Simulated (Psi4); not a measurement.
# CHBFO+ (SMILES [O+]#CBF): FNO-CISD/cc-pVDZ-DK (sfX2C, occ tolerance 0.0001)

What is the energy change on altering one bond length of CHBFO+ at FNO-CISD/cc-pVDZ-DK (sfX2C, occ tolerance 0.0001)? 

Program for the calculation: Psi4 1.11.

3 further runs of the same task are left out: 3 set aside as unsound or not needed.

### Step 1. The system as given

CHBFO+ has 5 atoms, charge +1, and is taken as a singlet. As SMILES, `[O+]#CBF`. The shape is that of a GFN2-xTB optimisation.

Bond lengths: O1–C2 1.103 Å, C2–B3 1.597 Å, B3–F4 1.267 Å, B3–H5 1.177 Å. Angles: O1–C2–B3 170.6°, C2–B3–F4 119.5°, C2–B3–H5 115.9°, F4–B3–H5 124.6°.

### Step 2. A single-point energy at FNO-CISD/cc-pVDZ-DK (sfX2C, occ tolerance 0.0001)

input.inp

```
memory 1600 MB

molecule {
  1 1
  O      0.493970    -1.218080     1.588380
  C      0.146750    -0.620160     0.729320
  B     -0.132910     0.380610    -0.483230
  F     -1.214410     0.281190    -1.136490
  H      0.706590     1.176430    -0.697970
  no_reorient
  no_com
}

set scf_type direct
set occ_tolerance 0.0001
set relativistic x2c

energy_value, wavefunction = energy('fno-cisd/cc-pVDZ-DK', return_wfn=True)
```

Launch:

```bash
$ psi4 -n 1 input.inp input.out
```

input.out:

```text
[...]
  Running in c1 symmetry.
[...]
  Nuclear repulsion =   88.964122946077723
[...]
  Multiplicity = 1
[...]
  Nalpha       = 14
  Nbeta        = 14
[...]
    Number of basis functions: 61
[...]
    WARNING: The X2C and Dirac Hamiltonians have substatially different eigenvalues!
             This is probably caused by the recontraction of the basis set.
[...]
   @DF-RHF iter   1:  -237.26803633045850   -6.59991e-01   6.63858e-03 ADIIS/DIIS
[...]
   @RHF iter  18:  -237.34902121792899   -1.73372e-12   8.54961e-09 DIIS
[...]
    Orbital Energies [Eh]
    ---------------------
    Doubly Occupied:
       1A    -26.614304     2A    -21.027831     3A    -11.723936
       4A     -8.003868     5A     -1.913785     6A     -1.862394
       7A     -1.175424     8A     -1.079347     9A     -1.026500
      10A     -0.981891    11A     -0.961188    12A     -0.945385
      13A     -0.938648    14A     -0.807014
[...]
  @RHF Final Energy:  -237.34902121792899
   => Energetics <=
    Nuclear Repulsion Energy =             88.9641229460777225
    One-Electron Energy =                -494.5032554201132484
    Two-Electron Energy =                 168.1901112561065190
    Total Energy =                       -237.3490212179289927
[...]
 Multipole Moments:
 ------------------------------------------------------------------------------------
     Multipole            Electronic (a.u.)      Nuclear  (a.u.)        Total (a.u.)
 ------------------------------------------------------------------------------------
 L = 1.  Multiply by 2.5417464519 to convert [e a0] to [Debye]
 Dipole X            :         11.7570100          -11.4430287            0.3139814
 Dipole Y            :         14.4639048          -14.8445735           -0.3806687
 Dipole Z            :         -6.4723851            7.0683883            0.5960032
 Magnitude           :                                                    0.7737653
[...]
      * MP2 total energy:                   -237.911575989963
[...]
      * SCS-MP2 total energy:                 -237.895431220487
[...]
      * MP2 total energy:                     -237.911575989963
[...]
      * CISD total energy:                    -237.857682054061
[...]
```

Run time: 6.6 s. Hardware: 1 thread of Intel Xeon 6975P-C (Granite Rapids), shared host; peak memory 0.33 GiB.

### Step 3. The distorted shape

calc.inp

```
memory 1.6 GB

molecule {
  1 1
  O      2.36414754    -2.17031833     3.86577872
  C      1.70799683    -1.04041328     2.24239059
  B      1.17951602     0.85076793    -0.04899682
  F     -2.29490230     0.53137209    -2.14765484
  H      2.76594111     2.35464977    -0.45479661
  units bohr
  no_reorient
  no_com
}

set globals {
  reference     rhf
  scf_type      direct
  occ_tolerance 0.0001
  relativistic  x2c
}

e, wfn = energy('fno-cisd/cc-pVDZ-DK', return_wfn=True)
```

Launch:

```bash
$ psi4 -n 1 calc.inp calc.out
```

calc.out:

```text
[...]
  Running in c1 symmetry.
[...]
  Nuclear repulsion =   76.065189581163622
[...]
  Multiplicity = 1
[...]
  Nalpha       = 14
  Nbeta        = 14
[...]
    Number of basis functions: 61
[...]
    WARNING: The X2C and Dirac Hamiltonians have substatially different eigenvalues!
             This is probably caused by the recontraction of the basis set.
[...]
   @DF-RHF iter   1:  -236.91248804222496   -9.40215e-01   9.60483e-03 DIIS/ADIIS
[...]
   @RHF iter  23:  -237.12645913943066   -1.56319e-12   2.91545e-09 DIIS
[...]
    Orbital Energies [Eh]
    ---------------------
    Doubly Occupied:
       1A    -26.497525     2A    -21.060326     3A    -11.763497
       4A     -8.092234     5A     -1.891614     6A     -1.666384
       7A     -1.207536     8A     -1.096907     9A     -0.989639
      10A     -0.983729    11A     -0.899010    12A     -0.773743
      13A     -0.773294    14A     -0.712223
[...]
  @RHF Final Energy:  -237.12645913943066
   => Energetics <=
    Nuclear Repulsion Energy =             76.0651895811636223
    One-Electron Energy =                -469.5679737501013733
    Two-Electron Energy =                 156.3763250295070861
    Total Energy =                       -237.1264591394306649
[...]
 Multipole Moments:
 ------------------------------------------------------------------------------------
     Multipole            Electronic (a.u.)      Nuclear  (a.u.)        Total (a.u.)
 ------------------------------------------------------------------------------------
 L = 1.  Multiply by 2.5417464519 to convert [e a0] to [Debye]
 Dipole X            :        -14.5212388           17.1705618            2.6493230
 Dipole Y            :         11.9996279          -12.2141881           -0.2145602
 Dipole Z            :        -22.2948466           24.3518990            2.0570525
 Magnitude           :                                                    3.3610137
[...]
      * MP2 total energy:                   -237.716543325536
[...]
      * SCS-MP2 total energy:                 -237.704446939246
[...]
      * MP2 total energy:                     -237.716543325536
[...]
      * CISD total energy:                    -237.648802527157
[...]
```

It took 6.6 s on 1 thread of Intel Xeon 6975P-C (Granite Rapids), shared host; peak memory 0.32 GiB.

### Step 4. Outcome

At FNO-CISD/cc-pVDZ-DK (sfX2C, occ tolerance 0.0001):

```
                                                         quantity          value
                                        first shape: total energy  -237.85768 Eh
                 first shape: HOMO energy (Hartree–Fock orbitals)      -21.96 eV
                 first shape: LUMO energy (Hartree–Fock orbitals)       -6.51 eV
               first shape: HOMO–LUMO gap (Hartree–Fock orbitals)       15.45 eV
                                  first shape: correlation energy     -508.7 mEh
                                    distorted shape: total energy  -237.64880 Eh
             distorted shape: HOMO energy (Hartree–Fock orbitals)      -19.38 eV
             distorted shape: LUMO energy (Hartree–Fock orbitals)       -8.10 eV
           distorted shape: HOMO–LUMO gap (Hartree–Fock orbitals)       11.28 eV
                              distorted shape: correlation energy     -522.3 mEh
energy change with the B3–F4 bond stretched from 1.267 to 2.155 Å       5.684 eV
```

**Reading.** With the B3–F4 bond stretched from 1.267 to 2.155 Å the energy rises by 5.68 eV (131 kcal/mol). The first shape isn't relaxed at this level, so the change isn't measured from a minimum.
